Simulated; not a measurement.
# BiP4: a trial structure relaxed, part 2 of 2

Aim: relax a trial structure of BiP4 and see where it ends.

DFT PBE, scalar-relativistic, plane waves, PAW.

## 4. Relaxation on the finer mesh

The end of the coarse run is made exact in the group found at a tolerance of 0.06 Å and reduced to its primitive cell.

Contents of input.yaml:

```yaml
crystal:
  lattice:
    - [-3.1380505832, 3.1380505832, 3.1380505832]
    - [3.1380505832, -3.1380505832, 3.1380505832]
    - [3.1380505832, 3.1380505832, -3.1380505832]
  atoms:
    - { symbol: Bi, position: [0.0, 0.0, 0.0] }
    - { symbol: P, position: [0.5, 0.5, 0.5] }
    - { symbol: P, position: [0.5, 0.0, 0.0] }
    - { symbol: P, position: [0.0, 0.0, 0.5] }
    - { symbol: P, position: [0.0, 0.5, 0.0] }
basis:
  ecutwfc: 420
kpoints:
  mp_grid: { grid: [8, 8, 8] }
hamiltonian:
  xc: pbe
scf:
  occupations: { method: gaussian, width: 0.1 }
output:
  forces: true
  stress: true
  eigenvalues: true
relax:
  adjacent_minimum: "off"
  f_tol: 0.01
  max_steps: 80
  cell: { stress_tol: 0.05 }
```

Command:

```console
dft run input.yaml --threads 1 --pin off --max-ram 2048MiB --backend cpu --events-out ev --progress --plain --runs-dir out
```

Standard output:

```text
Warning: RAYON_NUM_THREADS=1 ignored (pool sized by the plan → 1); use --threads N
[... 9 set-up lines as earlier in the session ...]
Crystal: 5 atoms, lattice volume = 123.606 Å³
Basis set: ecut = 420 eV, 2347 PW (Γ), exchange–correlation on 80×80×80 points (8 copies of the dense FFT grid, shifted against one another)
Bands: 23, of which v1, the nominal top of the filled ones, is band 18 counted from 1 (17 counted from 0)
[... 1 set-up line as earlier in the session ...]
Space group: Im-3m (ITA 229), of the structure as read, at distance tolerance 5.0e-5 Å
k-points: 29 of 512
[... 8 set-up lines as earlier in the session ...]
SCF iter   1: F=—  HF=-15413.193204 eV  |F-HF|=—  |Δ(HF+E_count)|=         —  Δρ=2.03e-3  dr2=1.12e-2  ethr=1.77e-3  ⟨swp⟩=9.5  Hψ=3969  notcnv=0
preconditioner: auto → LDOS  [metal: Δε(μ)=0.031 eV  Ē_g=7.082 eV  σ=0.100 eV  W_gap=0.17  n_scr=18 (ndim 8)  ℏωp=16.7 eV  f_vac=0.013  D(μ)=2.83/eV (n_scr^D=18)  β→1.0]
SCF iter   2: F=—  HF=-15413.192844 eV  |F-HF|=—  |Δ(HF+E_count)|=   3.60e-4  Δρ=8.47e-4  dr2=1.19e-3  ethr=3.19e-5  ⟨swp⟩=2.9  Hψ=1567  notcnv=0  defer=12
preconditioner: auto → Kerker (q_TF=auto, 2.211 Å⁻¹)  [metal: Δε(μ)=0.054 eV  Ē_g=7.091 eV  σ=0.100 eV  W_gap=0.30  n_scr=18 (ndim 8)  ℏωp=16.7 eV  f_vac=0.006  D(μ)=2.78/eV (n_scr^D=18)  β→0.5]
SCF iter   3: F=—  HF=-15413.192431 eV  |F-HF|=—  |Δ(HF+E_count)|=   4.13e-4  Δρ=2.67e-4  dr2=7.91e-5  ethr=3.39e-6  ⟨swp⟩=2.0  Hψ=938  notcnv=0  defer=12
SCF iter   4: F=—  HF=-15413.192656 eV  |F-HF|=—  |Δ(HF+E_count)|=   2.25e-4  Δρ=7.92e-5  dr2=9.96e-6  ethr=2.26e-7  ⟨swp⟩=2.8  Hψ=1330  notcnv=0  defer=12
SCF iter   5: F=—  HF=-15413.192670 eV  |F-HF|=—  |Δ(HF+E_count)|=   1.38e-5  Δρ=5.97e-5  dr2=3.17e-6  ethr=2.85e-8  ⟨swp⟩=2.1  Hψ=1151  notcnv=0  defer=12
SCF iter   6: F=—  HF=-15413.192669 eV  |F-HF|=—  |Δ(HF+E_count)|=   9.20e-7  Δρ=2.02e-5  dr2=4.14e-7  ethr=9.05e-9  ⟨swp⟩=2.1  Hψ=1112  notcnv=0  defer=12
SCF iter   7: F=-15413.192669 eV  HF=-15413.192669 eV  |F-HF|=7.75e-10  |Δ(HF+E_count)|=   1.30e-7  Δρ=3.52e-6  dr2=9.27e-9  ethr=2.86e-10  ⟨swp⟩=10.3  Hψ=3636  notcnv=0
SCF 1 converged in 7 iterations: F = -15413.192669 eV  dr2 = 9.27e-9
relax step   1: F+E_penalty+E_count = -15413.19266850 eV  Δ(F+E_penalty+E_count) = +0.000e0 eV  max|allowed force component| = 4.549e-30 eV/Å  Δτ_max = 0.0000 Å  P = +0.327 GPa  Ω = 123.606 Å³  (7 SCF iters, dr2 threshold 1.00e-7 eV, accepted)
Crystal: 5 atoms, lattice volume = 124.660 Å³
Basis set: ecut = 420 eV, 2491 PW (Γ), exchange–correlation on 80×80×80 points (8 copies of the dense FFT grid, shifted against one another)
[... 2 set-up lines as earlier in the session ...]
iter 1 solved again at ethr=1.46e-7 eV; its pass at ethr=3.10e-3 eV (dr2=5.13e-5 eV) is discarded
SCF iter   1: F=—  HF=-15413.193056 eV  |F-HF|=—  |Δ(HF+E_count)|=         —  Δρ=1.66e-4  dr2=5.39e-5  ethr=1.46e-7  ⟨swp⟩=4.1  Hψ=4799  notcnv=0
preconditioner: auto → Kerker (q_TF=auto, 2.208 Å⁻¹)  [metal: Δε(μ)=0.050 eV  Ē_g=7.052 eV  σ=0.100 eV  W_gap=0.28  n_scr=18 (ndim 8)  ℏωp=16.6 eV  f_vac=0.005  D(μ)=2.81/eV (n_scr^D=18)]
SCF iter   2: F=—  HF=-15413.193046 eV  |F-HF|=—  |Δ(HF+E_count)|=   9.46e-6  Δρ=1.09e-4  dr2=2.49e-5  ethr=1.46e-7  ⟨swp⟩=1.0  Hψ=667  notcnv=0
SCF iter   3: F=—  HF=-15413.193045 eV  |F-HF|=—  |Δ(HF+E_count)|=   6.99e-7  Δρ=2.47e-5  dr2=1.49e-6  ethr=7.13e-8  ⟨swp⟩=2.6  Hψ=1024  notcnv=0
iter 4 did not close the SCF: its close was put off for the readings that it lacked (scf_convergence_deferred on its scf_iter line)
SCF iter   4: F=-15413.193047 eV  HF=-15413.193047 eV  |F-HF|=2.17e-7  |Δ(HF+E_count)|=   1.52e-6  Δρ=7.72e-6  dr2=1.16e-7  ethr=4.25e-9  ⟨swp⟩=2.0  Hψ=974  notcnv=0
iter 5 did not close the SCF: its close was put off for the readings that it lacked (scf_convergence_deferred on its scf_iter line)
SCF iter   5: F=-15413.193047 eV  HF=-15413.193047 eV  |F-HF|=1.25e-8  |Δ(HF+E_count)|=   2.59e-7  Δρ=1.76e-6  dr2=7.07e-9  ethr=3.32e-10  ⟨swp⟩=2.2  Hψ=1050  notcnv=0
SCF iter   6: F=-15413.193047 eV  HF=-15413.193047 eV  |F-HF|=5.26e-10  |Δ(HF+E_count)|=   1.62e-8  Δρ=5.01e-7  dr2=4.18e-10  ethr=2.02e-11  ⟨swp⟩=3.4  Hψ=2929  notcnv=0
SCF 2 converged in 6 iterations: F = -15413.193047 eV  dr2 = 4.18e-10
relax step   2: F+E_penalty+E_count = -15413.19304729 eV  Δ(F+E_penalty+E_count) = -3.788e-4 eV  max|allowed force component| = 4.168e-30 eV/Å  Δτ_max = 0.0000 Å  P = -0.161 GPa  Ω = 124.660 Å³  energy of the carried Pulay correction = -1.572e-4 eV  (6 SCF iters, dr2 threshold 2.68e-7 eV, accepted)
Crystal: 5 atoms, lattice volume = 124.311 Å³
iter 1 solved again at ethr=1.66e-8 eV; its pass at ethr=3.10e-3 eV (dr2=5.80e-6 eV) is discarded
SCF iter   1: F=—  HF=-15413.193280 eV  |F-HF|=—  |Δ(HF+E_count)|=         —  Δρ=5.42e-5  dr2=5.69e-6  ethr=1.66e-8  ⟨swp⟩=4.2  Hψ=4803  notcnv=0
preconditioner: auto → Kerker (q_TF=auto, 2.209 Å⁻¹)  [metal: Δε(μ)=0.050 eV  Ē_g=7.064 eV  σ=0.100 eV  W_gap=0.28  n_scr=18 (ndim 8)  ℏωp=16.7 eV  f_vac=0.004  D(μ)=2.80/eV (n_scr^D=18)]
SCF iter   2: F=—  HF=-15413.193277 eV  |F-HF|=—  |Δ(HF+E_count)|=   3.49e-6  Δρ=3.56e-5  dr2=2.64e-6  ethr=1.63e-8  ⟨swp⟩=1.0  Hψ=667  notcnv=0
SCF iter   3: F=—  HF=-15413.193277 eV  |F-HF|=—  |Δ(HF+E_count)|=   7.06e-8  Δρ=8.05e-6  dr2=1.55e-7  ethr=7.55e-9  ⟨swp⟩=2.6  Hψ=1024  notcnv=0
iter 4 did not close the SCF: its close was put off for the readings that it lacked (scf_convergence_deferred on its scf_iter line)
SCF iter   4: F=-15413.193277 eV  HF=-15413.193277 eV  |F-HF|=2.14e-8  |Δ(HF+E_count)|=   1.62e-7  Δρ=2.42e-6  dr2=1.13e-8  ethr=4.43e-10  ⟨swp⟩=2.1  Hψ=984  notcnv=0
iter 5 did not close the SCF: its close was put off for the readings that it lacked (scf_convergence_deferred on its scf_iter line)
SCF iter   5: F=-15413.193277 eV  HF=-15413.193277 eV  |F-HF|=1.25e-9  |Δ(HF+E_count)|=   2.69e-8  Δρ=5.47e-7  dr2=6.73e-10  ethr=3.24e-11  ⟨swp⟩=2.2  Hψ=1037  notcnv=0
SCF iter   6: F=-15413.193277 eV  HF=-15413.193277 eV  |F-HF|=3.82e-11  |Δ(HF+E_count)|=   1.63e-9  Δρ=1.51e-7  dr2=3.74e-11  ethr=1.92e-12  ⟨swp⟩=2.8  Hψ=2737  notcnv=0
SCF 3 converged in 6 iterations: F = -15413.193277 eV  dr2 = 3.74e-11
relax step   3: F+E_penalty+E_count = -15413.19327670 eV  Δ(F+E_penalty+E_count) = -2.294e-4 eV  max|allowed force component| = 2.135e-29 eV/Å  Δτ_max = 0.0000 Å  P = -0.001 GPa  Ω = 124.311 Å³  energy of the carried Pulay correction = -1.053e-4 eV  (6 SCF iters, dr2 threshold 6.48e-8 eV, accepted)
[... 1 set-up line as earlier in the session ...]
iter 1 solved again at ethr=1.25e-7 eV; its pass at ethr=3.10e-3 eV (dr2=4.39e-5 eV) is discarded
SCF iter   1: F=—  HF=-15413.193327 eV  |F-HF|=—  |Δ(HF+E_count)|=         —  Δρ=3.97e-5  dr2=4.50e-8  ethr=1.25e-7  ⟨swp⟩=4.6  Hψ=6344  notcnv=0
preconditioner: auto → Kerker (q_TF=auto, 2.209 Å⁻¹)  [metal: Δε(μ)=0.050 eV  Ē_g=7.064 eV  σ=0.100 eV  W_gap=0.27  n_scr=18 (ndim 8)  ℏωp=16.7 eV  f_vac=0.005  D(μ)=2.80/eV (n_scr^D=18)]
SCF iter   2: F=—  HF=-15413.193363 eV  |F-HF|=—  |Δ(HF+E_count)|=   3.57e-5  Δρ=2.01e-5  dr2=1.16e-8  ethr=1.29e-10  ⟨swp⟩=3.3  Hψ=1452  notcnv=0
SCF iter   3: F=—  HF=-15413.193376 eV  |F-HF|=—  |Δ(HF+E_count)|=   1.29e-5  Δρ=5.65e-7  dr2=5.52e-11  ethr=3.31e-11  ⟨swp⟩=2.2  Hψ=962  notcnv=0
iter 4 did not close the SCF: its close was put off for the readings that it lacked (scf_convergence_deferred on its scf_iter line)
SCF iter   4: F=-15413.193376 eV  HF=-15413.193376 eV  |F-HF|=1.64e-11  |Δ(HF+E_count)|=   8.19e-9  Δρ=9.29e-8  dr2=8.96e-12  ethr=1.00e-12  ⟨swp⟩=2.1  Hψ=884  notcnv=0
iter 5 did not close the SCF: its close was put off for the readings that it lacked (scf_convergence_deferred on its scf_iter line)
SCF iter   5: F=-15413.193376 eV  HF=-15413.193376 eV  |F-HF|=1.82e-12  |Δ(HF+E_count)|=  2.55e-11  Δρ=2.11e-8  dr2=8.12e-13  ethr=1.00e-12  ⟨swp⟩=1.1  Hψ=669  notcnv=0
iter 6 did not close the SCF: its close was put off for the readings that it lacked (scf_convergence_deferred on its scf_iter line)
SCF iter   6: F=-15413.193376 eV  HF=-15413.193376 eV  |F-HF|=5.46e-12  |Δ(HF+E_count)|=  3.64e-12  Δρ=4.49e-9  dr2=5.61e-14  ethr=1.00e-12  ⟨swp⟩=1.1  Hψ=671  notcnv=0
iter 7 did not close the SCF: its close was put off for the readings that it lacked (scf_convergence_deferred on its scf_iter line)
SCF iter   7: F=-15413.193376 eV  HF=-15413.193376 eV  |F-HF|=0.00e0  |Δ(HF+E_count)|=  3.64e-12  Δρ=1.32e-9  dr2=3.82e-15  ethr=1.00e-12  ⟨swp⟩=1.1  Hψ=671  notcnv=0
SCF iter   8: F=-15413.193376 eV  HF=-15413.193376 eV  |F-HF|=3.64e-12  |Δ(HF+E_count)|=    0.00e0  Δρ=6.50e-10  dr2=9.59e-16  ethr=1.00e-12  ⟨swp⟩=4.3  Hψ=2503  notcnv=0
SCF 4 converged in 8 iterations: F = -15413.193376 eV  dr2 = 9.59e-16
relax step   4: F+E_penalty+E_count = -15413.19337603 eV  Δ(F+E_penalty+E_count) = -9.934e-5 eV  max|allowed force component| = 1.757e-29 eV/Å  Δτ_max = 0.0000 Å  P = -0.000 GPa  Ω = 124.311 Å³  stress off target by 4.13e-4 GPa  SCF on the basis re-selected at this cell (its energy is not comparable with the rows above)  (8 SCF iters)
basis re-selected at this cell: Δ(F+E_penalty+E_count) = -9.934e-5 eV, ΔP = +0.001 GPa vs the last step (what re-selecting the basis moved, of the pressure what is left beyond the Pulay correction that the steps carried, after the strain that the cell walked since its last selection, with what the two solves' SCF thresholds leave and, on support functions, any second-order correction that the steps lacked; it is no measure of the basis error at this ecutwfc). This SCF's stress stands 4.13e-4 GPa from its target on what of the cell is left free (relax.cell.stress_tol is 5.00e-2 GPa) and its largest allowed force component is 1.76e-29 eV/Å (relax.f_tol is 1.00e-2 eV/Å): within both
SCF converged after 8 iterations
Free energy (F): -15413.193376 eV
Harris-Foulkes:  -15413.193376 eV  (|F-HF|=3.64e-12)
Internal energy: -15413.179366 eV  (E = F + TS)
E sigma→0 (E₀):  -15413.186371 eV
Entropy (-TS):   -0.014010 eV (-2.802 meV/atom)
Fermi energy:    6.399149 eV
--- Per-component energies (eV) ---
  E_band       = -143.469662
  E_kinetic    = 567.306285
  E_local      = -2257.101580  (includes V_loc(G=0)·N_el)
  E_nonlocal   = 698.640571
  E_hartree    = 770.542799
  E_xc         = -388.437955
  E_vxc        = -375.929640  (∫ρ·V_xc dr)
  E_paw        = -12941.350761  (= ΣΔE_a)
  E_vpaw       = -317.470481  (= ΣTr[D̂ρ^β])
  E_aug_tail   = -0.000414  (compensation charges beyond the density's cutoff)
  E_ewald      = -1862.778311
  E_smearing   = -0.014010  (= −TS)
  E_closure    = 0.000000  (closes the sum)
  Σ components = -15413.193376   (vs F -15413.193376, Δ=0.00e0)
--- Forces (eV/Å), atoms counted from 1 ---
  atom   1  Bi    -0.00000000     0.00000000     0.00000000
  atom   2  P     -0.00000000    -0.00000000     0.00000000
  atom   3  P      0.00000000    -0.00000000    -0.00000000
  atom   4  P      0.00000000     0.00000000    -0.00000000
  atom   5  P      0.00000000    -0.00000000     0.00000000
  max |Σ_I F_I| component: 1.58e-30 eV/Å
--- Stress (GPa, compression-positive) ---
       -0.000413       0.000000      -0.000000
        0.000000      -0.000413      -0.000000
       -0.000000       0.000000      -0.000413
  P = ⅓ Tr σ = -0.0004 GPa (-0.004 kbar)
--- Band table (eV; the first three rows and the last of 29) ---
  k-point 0: bands = ["-16.8035", "-16.8035", "-16.8035", "-16.7286", "-16.7286", "-7.5879", "-2.2477", "-2.2477", "-2.2477", "-0.9214", "0.7197", "0.7197", "0.7197", "3.6507", "3.6507", "3.6507", "7.4642", "7.4642", "7.4642", "8.2474", "9.6270", "9.6270", "9.7822"]
  k-point 1: bands = ["-16.8035", "-16.8029", "-16.8023", "-16.7287", "-16.7286", "-7.5090", "-2.5743", "-2.4205", "-2.2827", "-1.2803", "0.7410", "1.0850", "1.5675", "3.6748", "3.6803", "3.8521", "7.0927", "7.1364", "7.5318", "8.0431", "9.4581", "9.6327", "9.8676"]
  k-point 2: bands = ["-16.8037", "-16.8016", "-16.7994", "-16.7288", "-16.7288", "-7.2888", "-3.3886", "-2.7483", "-2.3634", "-1.4915", "0.7912", "1.9764", "3.0401", "3.7983", "3.8116", "4.4233", "6.3085", "6.4624", "7.3111", "7.7911", "8.6209", "9.3005", "10.5124"]
  k-point 28: bands = ["-16.7956", "-16.7956", "-16.7956", "-16.7298", "-16.7298", "-5.9781", "-4.2535", "-4.2535", "-4.2535", "-0.9338", "2.2608", "2.2608", "4.3774", "4.3774", "4.3774", "7.3196", "7.3196", "7.3196", "7.5982", "8.3411", "8.3411", "8.3411", "8.9822"]
--- Relaxed structure (3 steps of the walk, 3 accepted, 1 SCFs on fresh bases) ---
  F+E_penalty+E_count = -15413.19337603 eV   max|allowed force component| = 1.757e-29 eV/Å   (the final SCF, on the basis selected at the relaxed cell)
  cell:  # Å, volume = 124.3108 Å³
    - [-3.1440026456095307, 3.1440026456095307, 3.1440026456095307]
    - [3.1440026456095307, -3.1440026456095307, 3.1440026456095307]
    - [3.1440026456095307, 3.1440026456095307, -3.1440026456095307]
  atoms:
    - { symbol: Bi, position: [3.995667398052124e-37, 1.678180307086415e-37, 7.591768056204502e-37] }
    - { symbol: P, position: [0.49999999999999994, 0.49999999999999994, 0.49999999999999994] }
    - { symbol: P, position: [0.49999999999999994, 0.0, 0.0] }
    - { symbol: P, position: [0.0, 0.0, 0.49999999999999994] }
    - { symbol: P, position: [0.0, 0.49999999999999994, 0.0] }
```

Wall time 16 s (1 thread of Intel Xeon Platinum 8488C (Sapphire Rapids), shared host); peak memory 0.49 GiB.

Step by step:

| step | E - E(step 1) (eV/cell) | largest force component (eV/Å) | pressure (GPa) | volume (Å³) |
| --- | --- | --- | --- | --- |
| 1 | 0.0000 | 0.0000 | 0.33 | 123.61 |
| 2 | -0.0004 | 0.0000 | -0.16 | 124.66 |
| 3 | -0.0006 | 0.0000 | 0.00 | 124.31 |
| 4 | -0.0007 | 0.0000 | 0.00 | 124.31 |

Step 1 is the start. Step 4 repeats the geometry before it on a plane-wave basis chosen anew for that cell, so its energy need not be comparable with the rows above.

Lengths and angles in the start's conventional setting:

|  | before | after | change |
| --- | --- | --- | --- |
| a (Å) | 6.276 | 6.288 | +0.2 % |
| b (Å) | 6.276 | 6.288 | +0.2 % |
| c (Å) | 6.276 | 6.288 | +0.2 % |
| volume (Å³/atom) | 24.72 | 24.86 | +0.6 % |
| shortest distance (Å) | 2.718 | 2.723 | +0.2 % |
| space group (0.01 Å) | Im-3m | Im-3m | same |

Forces and stress were held to the start's 48 operations: a distortion of lower symmetry was not tested.

## 5. Variant: basis.precision f64, eigensolver.kind davidson

Contents of input.yaml:

```yaml
crystal:
  lattice:
    - [-3.1440026456, 3.1440026456, 3.1440026456]
    - [3.1440026456, -3.1440026456, 3.1440026456]
    - [3.1440026456, 3.1440026456, -3.1440026456]
  atoms:
    - { symbol: Bi, position: [0.0, 0.0, 0.0] }
    - { symbol: P, position: [0.5, 0.5, 0.5] }
    - { symbol: P, position: [0.5, 0.0, 0.0] }
    - { symbol: P, position: [0.0, 0.0, 0.5] }
    - { symbol: P, position: [0.0, 0.5, 0.0] }
basis:
  ecutwfc: 420
  precision: f64
kpoints:
  mp_grid: { grid: [8, 8, 8] }
hamiltonian:
  xc: pbe
scf:
  occupations: { method: gaussian, width: 0.1 }
  eigensolver: { kind: davidson }
output:
  forces: true
  eigenvalues: true
  stress: true
```

Command:

```console
dft run input.yaml --threads 1 --pin off --max-ram 2048MiB --backend cpu --events-out ev --progress --plain --runs-dir out
```

Standard output:

```text
Warning: RAYON_NUM_THREADS=1 ignored (pool sized by the plan → 1); use --threads N
[... 9 set-up lines as earlier in the session ...]
Crystal: 5 atoms, lattice volume = 124.311 Å³
Basis set: ecut = 420 eV, 2491 PW (Γ), exchange–correlation on 80×80×80 points (8 copies of the dense FFT grid, shifted against one another)
Bands: 23, of which v1, the nominal top of the filled ones, is band 18 counted from 1 (17 counted from 0)
[... 2 set-up lines as earlier in the session ...]
k-points: 29 of 512
[... 8 set-up lines as earlier in the session ...]
SCF iter   1: F=—  HF=-15413.190694 eV  |F-HF|=—  |Δ(HF+E_count)|=         —  Δρ=1.91e-3  dr2=9.77e-3  ethr=1.77e-3  ⟨swp⟩=7.9  Hψ=2982  notcnv=0
preconditioner: auto → LDOS  [metal: Δε(μ)=0.033 eV  Ē_g=7.060 eV  σ=0.100 eV  W_gap=0.19  n_scr=18 (ndim 8)  ℏωp=16.7 eV  f_vac=0.013  D(μ)=2.83/eV (n_scr^D=18)  β→1.0]
iter 2 solved again at ethr=2.16e-6 eV; its pass at ethr=2.79e-5 eV (dr2=7.54e-4 eV) is discarded
SCF iter   2: F=—  HF=-15413.193369 eV  |F-HF|=—  |Δ(HF+E_count)|=   2.67e-3  Δρ=6.56e-4  dr2=7.64e-4  ethr=2.16e-6  ⟨swp⟩=3.1  Hψ=3166  notcnv=0  defer=3
preconditioner: auto → Kerker (q_TF=auto, 2.209 Å⁻¹)  [metal: Δε(μ)=0.055 eV  Ē_g=7.067 eV  σ=0.100 eV  W_gap=0.30  n_scr=18 (ndim 8)  ℏωp=16.7 eV  f_vac=0.008  D(μ)=2.80/eV (n_scr^D=18)  β→0.5]
SCF iter   3: F=—  HF=-15413.193145 eV  |F-HF|=—  |Δ(HF+E_count)|=   2.24e-4  Δρ=2.31e-4  dr2=7.35e-5  ethr=2.16e-6  ⟨swp⟩=3.1  Hψ=1340  notcnv=0  defer=2
SCF iter   4: F=—  HF=-15413.193365 eV  |F-HF|=—  |Δ(HF+E_count)|=   2.20e-4  Δρ=6.18e-5  dr2=7.86e-6  ethr=2.10e-7  ⟨swp⟩=3.9  Hψ=1584  notcnv=0  defer=1
SCF iter   5: F=—  HF=-15413.193376 eV  |F-HF|=—  |Δ(HF+E_count)|=   1.10e-5  Δρ=1.96e-5  dr2=7.85e-7  ethr=2.25e-8  ⟨swp⟩=3.9  Hψ=1549  notcnv=0  defer=1
SCF iter   6: F=-15413.193376 eV  HF=-15413.193376 eV  |F-HF|=4.70e-8  |Δ(HF+E_count)|=   2.71e-7  Δρ=7.15e-6  dr2=9.05e-8  ethr=2.24e-9  ⟨swp⟩=3.1  Hψ=1417  notcnv=0  defer=1
the search or the solves at the SCF's close seem to have found levels that the self-consistency loop had missed (the run counts 1). By its estimate they hold under 1e-12 electrons; where the run keeps them, the occupations were computed again with them
SCF 1 converged in 6 iterations: F = -15413.193376 eV  dr2 = 9.05e-8
  Residual-converged pass: ⟨swp⟩=4.5  Hψ=2062  notcnv=0  max |occ|·‖R‖ = 6.5e-6 eV (tolerance 6.7e-6 eV)  dr2=8.22e-8  dr2_onsite=3.30e-9  max |Δocc| = 3.2e-8
SCF converged after 6 iterations
Free energy (F): -15413.193376 eV
Harris-Foulkes:  -15413.193376 eV  (|F-HF|=4.70e-8)
Internal energy: -15413.179366 eV  (E = F + TS)
E sigma→0 (E₀):  -15413.186371 eV
Entropy (-TS):   -0.014010 eV (-2.802 meV/atom)
Fermi energy:    6.399254 eV
--- Per-component energies (eV) ---
  E_band       = -143.468388
  E_kinetic    = 567.305656
  E_local      = -2257.101857  (includes V_loc(G=0)·N_el)
  E_nonlocal   = 698.637890
  E_hartree    = 770.545495
  E_xc         = -388.437850
  E_vxc        = -375.929569  (∫ρ·V_xc dr)
  E_paw        = -12941.349975  (= ΣΔE_a)
  E_vpaw       = -317.469716  (= ΣTr[D̂ρ^β])
  E_aug_tail   = -0.000414  (compensation charges beyond the density's cutoff)
  E_ewald      = -1862.778311
  E_smearing   = -0.014010  (= −TS)
  E_closure    = 0.000000  (closes the sum)
  Σ components = -15413.193376   (vs F -15413.193376, Δ=0.00e0)
--- Forces (eV/Å), atoms counted from 1 ---
  atom   1  Bi    -0.00000000     0.00000000     0.00000000
  atom   2  P      0.00000000    -0.00000000     0.00000000
  atom   3  P      0.00000000    -0.00000000     0.00000000
  atom   4  P      0.00000000    -0.00000000    -0.00000000
  atom   5  P      0.00000000    -0.00000000     0.00000000
  max |Σ_I F_I| component: 8.55e-31 eV/Å
--- Stress (GPa, compression-positive) ---
       -0.000355       0.000000      -0.000000
        0.000000      -0.000355      -0.000000
        0.000000      -0.000000      -0.000355
  P = ⅓ Tr σ = -0.0004 GPa (-0.004 kbar)
--- Band table (eV; the first three rows and the last of 29) ---
  k-point 0: bands = ["-16.8036", "-16.8036", "-16.8036", "-16.7287", "-16.7287", "-7.5878", "-2.2475", "-2.2475", "-2.2475", "-0.9214", "0.7198", "0.7198", "0.7198", "3.6508", "3.6508", "3.6508", "7.4644", "7.4644", "7.4644", "8.2475", "9.6270", "9.6270", "9.7824"]
  k-point 1: bands = ["-16.8036", "-16.8030", "-16.8024", "-16.7287", "-16.7287", "-7.5089", "-2.5742", "-2.4204", "-2.2826", "-1.2802", "0.7411", "1.0850", "1.5675", "3.6749", "3.6804", "3.8522", "7.0928", "7.1365", "7.5319", "8.0432", "9.4583", "9.6329", "9.8677"]
  k-point 2: bands = ["-16.8038", "-16.8017", "-16.7995", "-16.7289", "-16.7289", "-7.2887", "-3.3885", "-2.7482", "-2.3633", "-1.4915", "0.7912", "1.9764", "3.0402", "3.7984", "3.8117", "4.4235", "6.3087", "6.4625", "7.3112", "7.7912", "8.6210", "9.3007", "10.5124"]
  k-point 28: bands = ["-16.7957", "-16.7957", "-16.7957", "-16.7298", "-16.7298", "-5.9782", "-4.2534", "-4.2534", "-4.2534", "-0.9337", "2.2609", "2.2609", "4.3775", "4.3775", "4.3775", "7.3196", "7.3196", "7.3196", "7.5983", "8.3413", "8.3413", "8.3413", "8.9823"]
```

It took 4.8 s on 1 thread of Intel Xeon Platinum 8488C (Sapphire Rapids), shared host; peak memory 0.45 GiB.

```
    run     ending  energy change  pressure (GPa)  gap (eV)  force (eV/Å)  cycles   time
 step 4  converged              0             0.0      0.00          0.00       -   16 s
variant  converged   0.0 meV/atom             0.0      0.00          0.00       6  4.8 s
```

The changed arithmetic precision and solver doesn't alter the result here (within 0.5 meV/atom).

## 6. Summary of results

This closing draws on all 2 parts. Changes of volume or cell count from the first structure of part 1.

| quantity | value |
| --- | --- |
| symmetry at the end (tolerance 0.05 Å) | space group Im-3m (No. 229) |
| conventional cell | a = 6.288 Å, b = 6.288 Å, c = 6.288 Å, α = 90.00°, β = 90.00°, γ = 90.00° |
| volume | 24.86 Å³/atom |
| energy over the elements, black P | +1.21 eV/atom |
| gap on the mesh | none (metal) |

In words: The space group Im-3m (No. 229) is kept, and the volume per atom grows by 17.4 % from the first guess. The formation energy is positive, so the separate elements lie lower. No finished test with a distortion of lower symmetry is shown, so the end may be a saddle point. The runs treat Bi without spin-orbit coupling.
